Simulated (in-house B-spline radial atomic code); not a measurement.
# Og¹⁶⁺: excited configurations in jj coupling

Wanted: excitation energies of Og¹⁶⁺ as differences of total energies (ΔSCF).

The numbers are computed with in-house B-spline radial atomic code version 1 (Dirac-Hartree-Fock, average of configuration, Fermi nucleus, basis-set limit), except any that are marked as measured or tabulated.

**1. What is computed**

```
element       : oganesson (Z = 118)
charge        : +16
electrons     : 102
configuration : 1s2 2s2 2p6 3s2 3p6 3d10 4s2 4p6 4d10 4f14 5s2 5p6 5d10 5f14 6s2 6p6 6d-2
Hamiltonian   : Dirac-Coulomb
nucleus       : Fermi, rms radius 6.135 fm
```

In configurations, a minus sign after the shell means j = l − 1/2 and a plus sign j = l + 1/2; the count of electrons follows.

The configuration is taken from the isoelectronic series, and need not be the lowest at this charge.

The run's settings:

```ini
Z = 118
electrons = 102.0
configuration = 1s2 2s2 2p6 3s2 3p6 3d10 4s2 4p6 4d10 4f14 5s2 5p6 5d10 5f14 6s2 6p6 6d-2
hamiltonian = dirac
method = hf
spin_polarised = False
nucleus = fermi
rms_radius = 6.1351936736526005
mass_number = 295
atomic_mass = 295.216178
speed_of_light = 137.035999084
```

This reference run was done before. Its total energy is -54733.389316 hartree, and its levels are (the highest eight at most):

```
orbital  occupation  energy (eV)  <r> (bohr)
  5d3/2           4      -725.46      0.5206
  5d5/2           6      -681.00      0.5443
  6s1/2           2      -506.72      0.7918
  6p1/2           2      -452.96      0.8226
  5f5/2           6      -447.56      0.5956
  5f7/2           8      -436.87      0.6072
  6p3/2           4      -362.07      0.9824
  6d3/2           2      -293.73       1.088
```

**2. Run with 1s2 2s2 2p6 3s2 3p6 3d10 4s2 4p6 4d10 4f14 5s2 5p6 5d10 5f14 6s2 6p-1 6p+4 6d+2 10d+1**

The run's settings:

```ini
Z = 118
electrons = 102.0
configuration = 1s2 2s2 2p6 3s2 3p6 3d10 4s2 4p6 4d10 4f14 5s2 5p6 5d10 5f14 6s2 6p-1 6p+4 6d+2 10d+1
hamiltonian = dirac
method = hf
spin_polarised = False
nucleus = fermi
rms_radius = 6.1351936736526005
mass_number = 295
atomic_mass = 295.216178
speed_of_light = 137.035999084
```

Results of the run (chosen fields of its result record, rounded):

```text
status: converged
iterations: 9
energy [hartree]: {"total": -54718.4658887, "kinetic": 83530.3046766, "nuclear": -155412.000282, "coulomb": 17899.5936473, "exact_exchange": -736.363930182}
breit [hartree]: {"gaunt": 109.7528, "retardation": -10.84513, "frequency_dependence": -3.19845}
qed [hartree]: {"uehling": -46.83302, "wichmann_kroll": 3.02479}
recoil [hartree]: 0.04428498
orbitals [hartree, bohr; first row names the columns]:
  - ["name", "occ", "eps", "<r>"]
  - ["1s1/2", 2.0, -8196.7731, 0.0088238]
  - ["2s1/2", 2.0, -1730.2004, 0.036119]
  - ["2p1/2", 2.0, -1693.1373, 0.027433]
  - ["2p3/2", 4.0, -1149.9501, 0.041966]
  - ["3s1/2", 2.0, -482.4617, 0.09675]
  - ["3p1/2", 2.0, -462.99956, 0.088788]
  - ["3p3/2", 4.0, -329.59104, 0.11462]
  - ["3d3/2", 4.0, -297.9172, 0.097509]
  - ["3d5/2", 6.0, -276.94488, 0.10428]
  - ["4s1/2", 2.0, -152.13476, 0.20791]
  - ["4p1/2", 2.0, -142.16208, 0.20278]
  - ["4p3/2", 4.0, -103.16038, 0.24836]
  - ["4d3/2", 4.0, -87.386341, 0.23936]
  - ["4d5/2", 6.0, -81.481569, 0.25105]
  - ["4f5/2", 6.0, -60.935877, 0.22986]
  - ["4f7/2", 8.0, -59.190244, 0.23526]
  - ["5s1/2", 2.0, -50.864466, 0.40929]
  - ["5p1/2", 2.0, -46.115913, 0.41399]
  - ["5p3/2", 4.0, -34.578595, 0.49759]
  - ["5d3/2", 4.0, -27.508091, 0.51917]
  - ["5d5/2", 6.0, -25.93863, 0.54279]
  - ["5f5/2", 6.0, -17.290593, 0.59081]
  - ["5f7/2", 8.0, -16.938674, 0.60448]
  - ["6s1/2", 2.0, -19.31086, 0.7872]
  - ["6p1/2", 1.0, -17.351562, 0.81275]
  - ["6p3/2", 4.0, -14.048012, 0.97304]
  - ["6d5/2", 2.0, -11.051279, 1.1121]
  - ["10d5/2", 1.0, -2.3220698, 5.3562]
sum_r [bohr^k]: {"-1": 1318.623, "1": 40.90849, "2": 54.10577}
energy_minus_base [hartree]: 14.923427
```

Wall time 2.3 s (1 thread, shared host).

energy_minus_base is the energy less that of the reference run.

**3. 1s2 2s2 2p6 3s2 3p6 3d10 4s2 4p6 4d10 4f14 5s2 5p6 5d10 5f14 6s2 6p6 6d+2**

The run's settings:

```ini
Z = 118
electrons = 102.0
configuration = 1s2 2s2 2p6 3s2 3p6 3d10 4s2 4p6 4d10 4f14 5s2 5p6 5d10 5f14 6s2 6p6 6d+2
hamiltonian = dirac
method = hf
spin_polarised = False
nucleus = fermi
rms_radius = 6.1351936736526005
mass_number = 295
atomic_mass = 295.216178
speed_of_light = 137.035999084
```

Result record:

```text
status: converged
iterations: 9
energy [hartree]: {"total": -54732.6782218, "kinetic": 83558.0322084, "nuclear": -155541.39989, "coulomb": 17989.1186195, "exact_exchange": -738.429159608}
breit [hartree]: {"gaunt": 109.8029, "retardation": -10.84892, "frequency_dependence": -3.195347}
qed [hartree]: {"uehling": -46.84026, "wichmann_kroll": 3.025361}
recoil [hartree]: 0.04424346
orbitals [hartree, bohr; first row names the columns]:
  - ["name", "occ", "eps", "<r>"]
  - ["1s1/2", 2.0, -8195.7358, 0.0088238]
  - ["2s1/2", 2.0, -1729.2409, 0.03612]
  - ["2p1/2", 2.0, -1692.1794, 0.027433]
  - ["2p3/2", 4.0, -1148.9989, 0.041966]
  - ["3s1/2", 2.0, -481.54109, 0.096752]
  - ["3p1/2", 2.0, -462.08824, 0.088787]
  - ["3p3/2", 4.0, -328.67391, 0.11462]
  - ["3d3/2", 4.0, -296.9995, 0.097512]
  - ["3d5/2", 6.0, -276.02596, 0.10428]
  - ["4s1/2", 2.0, -151.23391, 0.20792]
  - ["4p1/2", 2.0, -141.27546, 0.20277]
  - ["4p3/2", 4.0, -102.26427, 0.24839]
  - ["4d3/2", 4.0, -86.493462, 0.2394]
  - ["4d5/2", 6.0, -80.584315, 0.25109]
  - ["4f5/2", 6.0, -60.039134, 0.22991]
  - ["4f7/2", 8.0, -58.291497, 0.23531]
  - ["5s1/2", 2.0, -49.996752, 0.40943]
  - ["5p1/2", 2.0, -45.274783, 0.41362]
  - ["5p3/2", 4.0, -33.724547, 0.49831]
  - ["5d3/2", 4.0, -26.678611, 0.52081]
  - ["5d5/2", 6.0, -25.093748, 0.54402]
  - ["5f5/2", 6.0, -16.477718, 0.59427]
  - ["5f7/2", 8.0, -16.112045, 0.60766]
  - ["6s1/2", 2.0, -18.655116, 0.79132]
  - ["6p1/2", 2.0, -16.583243, 0.81884]
  - ["6p3/2", 4.0, -13.399895, 0.98253]
  - ["6d5/2", 2.0, -10.446656, 1.1305]
sum_r [bohr^k]: {"-1": 1319.72, "1": 36.52412, "2": 23.20261}
energy_minus_base [hartree]: 0.71109396
```

Run time: 1.3 s. Hardware: 1 thread, shared host.

**4. Run with 1s2 2s2 2p6 3s2 3p6 3d10 4s2 4p6 4d10 4f14 5s2 5p6 5d10 5f14 6s2 6p6 6d-1 6d+1**

The run's settings:

```ini
Z = 118
electrons = 102.0
configuration = 1s2 2s2 2p6 3s2 3p6 3d10 4s2 4p6 4d10 4f14 5s2 5p6 5d10 5f14 6s2 6p6 6d-1 6d+1
hamiltonian = dirac
method = hf
spin_polarised = False
nucleus = fermi
rms_radius = 6.1351936736526005
mass_number = 295
atomic_mass = 295.216178
speed_of_light = 137.035999084
```

Result record:

```text
status: converged
iterations: 9
energy [hartree]: {"total": -54733.0268272, "kinetic": 83558.9916138, "nuclear": -155545.250341, "coulomb": 17991.5023084, "exact_exchange": -738.270408663}
breit [hartree]: {"gaunt": 109.8068, "retardation": -10.84888, "frequency_dependence": -3.195093}
qed [hartree]: {"uehling": -46.84006, "wichmann_kroll": 3.025347}
recoil [hartree]: 0.0442426
orbitals [hartree, bohr; first row names the columns]:
  - ["name", "occ", "eps", "<r>"]
  - ["1s1/2", 2.0, -8195.7018, 0.0088238]
  - ["2s1/2", 2.0, -1729.209, 0.03612]
  - ["2p1/2", 2.0, -1692.1506, 0.027433]
  - ["2p3/2", 4.0, -1148.9642, 0.041966]
  - ["3s1/2", 2.0, -481.51386, 0.096752]
  - ["3p1/2", 2.0, -462.06252, 0.088787]
  - ["3p3/2", 4.0, -328.64624, 0.11462]
  - ["3d3/2", 4.0, -296.97806, 0.09751]
  - ["3d5/2", 6.0, -275.99569, 0.10429]
  - ["4s1/2", 2.0, -151.20773, 0.20793]
  - ["4p1/2", 2.0, -141.25474, 0.20276]
  - ["4p3/2", 4.0, -102.23727, 0.24839]
  - ["4d3/2", 4.0, -86.475839, 0.23939]
  - ["4d5/2", 6.0, -80.553719, 0.25111]
  - ["4f5/2", 6.0, -60.01611, 0.22991]
  - ["4f7/2", 8.0, -58.26423, 0.23531]
  - ["5s1/2", 2.0, -49.97213, 0.40943]
  - ["5p1/2", 2.0, -45.263032, 0.41355]
  - ["5p3/2", 4.0, -33.69554, 0.49839]
  - ["5d3/2", 4.0, -26.669574, 0.52073]
  - ["5d5/2", 6.0, -25.060106, 0.54416]
  - ["5f5/2", 6.0, -16.46277, 0.59492]
  - ["5f7/2", 8.0, -16.083465, 0.60745]
  - ["6s1/2", 2.0, -18.638536, 0.79155]
  - ["6p1/2", 2.0, -16.614708, 0.82074]
  - ["6p3/2", 4.0, -13.352888, 0.98245]
  - ["6d3/2", 1.0, -10.798285, 1.0877]
  - ["6d5/2", 1.0, -10.429027, 1.1314]
sum_r [bohr^k]: {"-1": 1319.753, "1": 36.48902, "2": 23.1128}
energy_minus_base [hartree]: 0.362488497
```

Wall time 1.3 s (1 thread, shared host).

**5. Energies above the reference**

| net move | configuration | energy above the reference (eV) | largest <r> (bohr) |
| --- | --- | --- | --- |
| 6d3/2 → 6d5/2 | 1s2 2s2 2p6 3s2 3p6 3d10 4s2 4p6 4d10 4f14 5s2 5p6 5d10 5f14 6s2 6p6 6d-1 6d+1 | 9.864 | 1.13 |
| 2×6d3/2 → 2×6d5/2 | 1s2 2s2 2p6 3s2 3p6 3d10 4s2 4p6 4d10 4f14 5s2 5p6 5d10 5f14 6s2 6p6 6d+2 | 19.350 | 1.13 |
| 2×6d3/2, 6p1/2 → 10d5/2, 2×6d5/2 | 1s2 2s2 2p6 3s2 3p6 3d10 4s2 4p6 4d10 4f14 5s2 5p6 5d10 5f14 6s2 6p-1 6p+4 6d+2 10d+1 | 406.09 | 5.36 |

**Reading.** The lowest of them is 6d3/2 → 6d5/2 at 9.864 eV and the highest 2×6d3/2, 6p1/2 → 10d5/2, 2×6d5/2 at 406.09 eV. Koopmans' estimate of the ionisation threshold is 293.73 eV; 1 configuration exceeds it by over 2 % and could autoionise. Two partly filled shells share a symmetry and can mix in the average, which may lower the energy, for: 2×6d3/2, 6p1/2 → 10d5/2, 2×6d5/2. These are averages over configurations, without correlation, not spectroscopic levels.
